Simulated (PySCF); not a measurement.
# C3H9Mn: ligand-field states, part 2 of 2

PySCF 2.14.0. Atoms count from 0. Earlier steps stand in the parts before.

### Step 5. Ligand-field states: state-averaged CASSCF (avg hs)

Job settings and geometry (Å):

```
{"job": {"kind": "lf", "basis": {"metal": "x2c-TZVPall", "ligand": "x2c-SVPall"}, "nevpt": true, "avg": "hs"}, "charge": 0, "metal": "Mn", "open_shell": "d4"}
Mn     0.000000     0.000000     0.000000
C      2.003767    -0.411971    -0.037668
H      2.123483    -1.505172    -0.083889
H      2.512658     0.013499    -0.908115
H      2.528068    -0.060470     0.856631
C     -2.003934    -0.426152    -0.037724
H     -2.495678    -0.051613    -0.941725
H     -2.126507    -1.519868    -0.027817
H     -2.553269    -0.028918     0.821575
C      0.013312     2.011089     0.000000
H     -0.205421     2.300830    -1.029738
H     -0.780446     2.341989     0.669450
H      0.995289     2.362210     0.311461
```

Method: state-averaged CASSCF of the metal d shell, SC-NEVPT2 on the averaged canonical orbitals, state-interaction spin-orbit coupling.

Log:

```text
basis functions 135, electrons 52, active (4e, 5o)
stage 1: DIIS on the effective Fock matrix, level shift 0.30
cycle   1  E = -1270.9571723518  dE = -1.271e+03  max|g| = 2.627e+00
cycle   2  E = -1274.8883441134  dE = -3.931e+00  max|g| = 1.182e+00
cycle   3  E = -1275.8785544611  dE = -9.902e-01  max|g| = 3.905e-01
cycle   4  E = -1275.9227035798  dE = -4.415e-02  max|g| = 7.550e-02
cycle   5  E = -1275.8132697610  dE =  1.094e-01  max|g| = 2.588e-01
cycle   6  E = -1275.3484901182  dE =  4.648e-01  max|g| = 6.002e-01
cycle   7  E = -1273.9013582014  dE =  1.447e+00  max|g| = 1.631e+00
cycle   8  E = -1272.1537566715  dE =  1.748e+00  max|g| = 2.019e+00
cycle   9  E = -1271.1404777193  dE =  1.013e+00  max|g| = 1.802e+00
cycle  10  E = -1270.6952568403  dE =  4.452e-01  max|g| = 1.908e+00
cycle  11  E = -1270.5273827564  dE =  1.679e-01  max|g| = 1.966e+00
cycle  12  E = -1270.4348299589  dE =  9.255e-02  max|g| = 1.915e+00
cycle  13  E = -1270.4775288558  dE = -4.270e-02  max|g| = 1.950e+00
cycle  14  E = -1270.5987832292  dE = -1.213e-01  max|g| = 1.998e+00
cycle  15  E = -1270.8641756817  dE = -2.654e-01  max|g| = 1.885e+00
stage 2: quasi-Newton rotations from the point of smallest gradient
cycle  17  E = -1275.9360829327  dE = -1.338e-02  max|g| = 1.869e-02
cycle  18  E = -1275.9377255655  dE = -1.643e-03  max|g| = 1.182e-02
cycle  19  E = -1275.9379422937  dE = -2.167e-04  max|g| = 6.297e-03
cycle  20  E = -1275.9380155939  dE = -7.330e-05  max|g| = 1.225e-03
cycle  21  E = -1275.9380232845  dE = -7.691e-06  max|g| = 5.287e-04
cycle  22  E = -1275.9380241289  dE = -8.445e-07  max|g| = 1.520e-04
cycle  23  E = -1275.9380242551  dE = -1.262e-07  max|g| = 7.734e-05
cycle  24  E = -1275.9380242860  dE = -3.086e-08  max|g| = 4.164e-05
cycle  25  E = -1275.9380242934  dE = -7.439e-09  max|g| = 1.745e-05
cycle  26  E = -1275.9380242953  dE = -1.839e-09  max|g| = 5.097e-06
converged average energy = -1275.9380242953

 mult deg   label        CASSCF/cm-1   NEVPT2/cm-1
   5   1   5D                  0.0           0.0
   3   1   3H              23435.4       21086.0
   3   1   3H              23197.5       21304.0
   3   1   3H              23690.7       21521.9
   3   1   3H              24149.1       21838.8
   5   1   5D              16969.3       23009.1
   3   1   3F              28428.6       23884.5
   3   1   3G              27246.9       24447.2
   3   1   3F              28986.6       25784.5
   3   1   3F              29687.2       26084.1
   3   1   3F              29903.1       26306.6
   3   1   3P              30042.1       26532.0
   3   1   3F              31231.1       27458.6
   1   1   1I              33586.8       30251.4
   1   1   1I              33236.0       30310.3
   1   1   1I              33274.0       30491.3
   5   1   5D              23576.8       30604.4
   1   1   1I              33629.1       30630.9
   5   1   5D              23955.5       30884.2
   1   1   1G              38102.6       31593.2
   5   1   5D              24915.7       32092.2
   1   1   1G              39351.4       34320.6
   3   1   3F              35834.9       34361.9
   1   1   1G              40446.5       35852.6
   1   1   1G              40362.1       36028.3
   1   1   1G              41918.1       37937.4
   1   1   1G              41543.7       37973.3
   1   1   1G              41251.2       38158.9
   1   1   1I              41974.2       39080.4
   1   1   1D              44558.3       39272.3
   1   1   1G              42601.3       39500.6
   3   1   3H              38382.4       40706.7
   3   1   3H              38544.6       40882.4
   3   1   3H              38638.6       40977.2
   3   1   3G              40624.7       41719.5
   3   1   3G              40748.7       41937.1
   3   1   3H              38114.4       42599.4
   3   1   3G              42176.0       43272.2
   3   1   3G              43301.0       44151.4
   3   1   3G              42379.6       45637.9
   3   1   3F              43033.0       46247.0
   3   1   3F              43895.7       46645.0
   1   1   1I              47956.4       47732.0
   3   1   3G              44478.6       47993.8
   3   1   3H              44336.5       48116.2
   1   1   1I              49475.1       49219.9
   3   1   3G              45278.2       49268.9
   3   1   3H              45643.9       49324.4
   3   1   3F              49002.0       49653.5
   1   1   1I              49894.8       49807.4
   1   1   1I              49970.6       49972.9
   1   1   1I              50135.2       50344.0
   1   1   1I              51142.7       53918.4
   3   1   3P              52367.3       53941.9
   1   1   1I              51504.7       54105.6
   3   1   3P              53307.2       54716.0
   3   1   3D              52932.3       54768.6
   1   1   1F              55636.4       55736.8
   1   1   1F              57615.9       56078.6
   3   1   3F              54139.9       56195.1

spin-orbit levels / cm-1
      0.00  x1  5D 1.00
      0.03  x1  5D 1.00
      7.59  x1  5D 1.00
      7.93  x1  5D 1.00
     10.34  x1  5D 1.00
  21075.11  x1  3H 0.99
  21080.47  x1  3H 0.99
  21090.03  x1  3H 0.99
  21298.53  x1  3H 0.98
  21302.56  x1  3H 0.99
  21309.47  x1  3H 0.97
  21517.21  x1  3H 0.99
  21520.91  x1  3H 0.97
  21535.03  x1  3H 0.98
  21835.22  x1  3H 1.00
  21842.04  x1  3H 0.99
  21850.08  x1  3H 0.99
  22983.15  x1  5D 0.97
  22983.40  x1  5D 0.97
  22992.80  x1  5D 0.99
  22995.49  x1  5D 0.97
  22998.88  x1  5D 0.98
  23850.53  x1  3F 0.96
  23867.61  x1  3F 0.94
  23895.40  x1  3F 0.94
  24429.29  x1  3G 0.98
  24439.87  x1  3G 0.96
  24459.75  x1  3G 0.97
  25709.98  x1  3F 0.72 3P 0.12 3F 0.10
  25738.57  x1  3F 0.78 3F 0.08 3P 0.08
```

Run time: 8 s. Hardware: 1 thread of Arm Neoverse V2, shared host; peak memory 0.6 GiB.

Warnings kept with the result: strongly covalent, metal-shell active space is small for this complex.

Key values:

```tsv
quantity	value
spin-orbit constant ζ	316 cm⁻¹
```

Powder susceptibility:

```tsv
T (K)	χT (cm³ K/mol)	μ(eff)
2	2.325	4.31
20	2.955	4.86
100	2.983	4.88
300	2.989	4.89
```

### Step 6. The runs side by side

From the NEVPT2 states (cm⁻¹; the spread is that of the fitted one-electron ligand-field levels):

```tsv
step	setting	ground state	next state	orbital spread	Racah B	ζ	μ(eff), 300 K
3	as given	5D	3H at 20573	29176	925	300	4.89
4	basis x2c-TZVPall	5D	3H at 20533	28732	918	301	4.89
5	avg hs	5D	3H at 21086	27575	952	316	4.89
```

### Step 7. Results

What follows sums up all 2 parts.

| quantity | value |
| --- | --- |
| point group | C1 |
| rotational constants (main isotopes) | 6.70, 3.67, 2.48 GHz |
| spin-orbit constant ζ (step 3, state-averaged CASSCF) | 300 cm⁻¹ |
| ground multiplicity, μ(eff) at 300 K (step 3, 3 donors at 2.01 to 2.05 Å) | 5, 4.89 μB |
| ground multiplicity, μ(eff) at 300 K (step 4, 3 donors at 2.01 to 2.05 Å) | 5, 4.89 μB |
| ground multiplicity, μ(eff) at 300 K (step 5, 3 donors at 2.01 to 2.05 Å) | 5, 4.89 μB |

In words: Over 18 steps the energy fell by 0.878 eV; of the close pairs, Mn0–C5 changed most, 1.898 to 2.049 Å. In step 3, χT goes from 2.36 at 2 K to 2.99 cm³ K/mol at 300 K, as higher levels fill or mix in. The spread of the ligand-field levels runs from 27575 cm⁻¹ (avg hs) to 29176 cm⁻¹ (as given); μ(eff) at 300 K: 4.89 μB. The bonding is strongly covalent, and an active space of the metal's shell alone is small for it, so these values are rough.
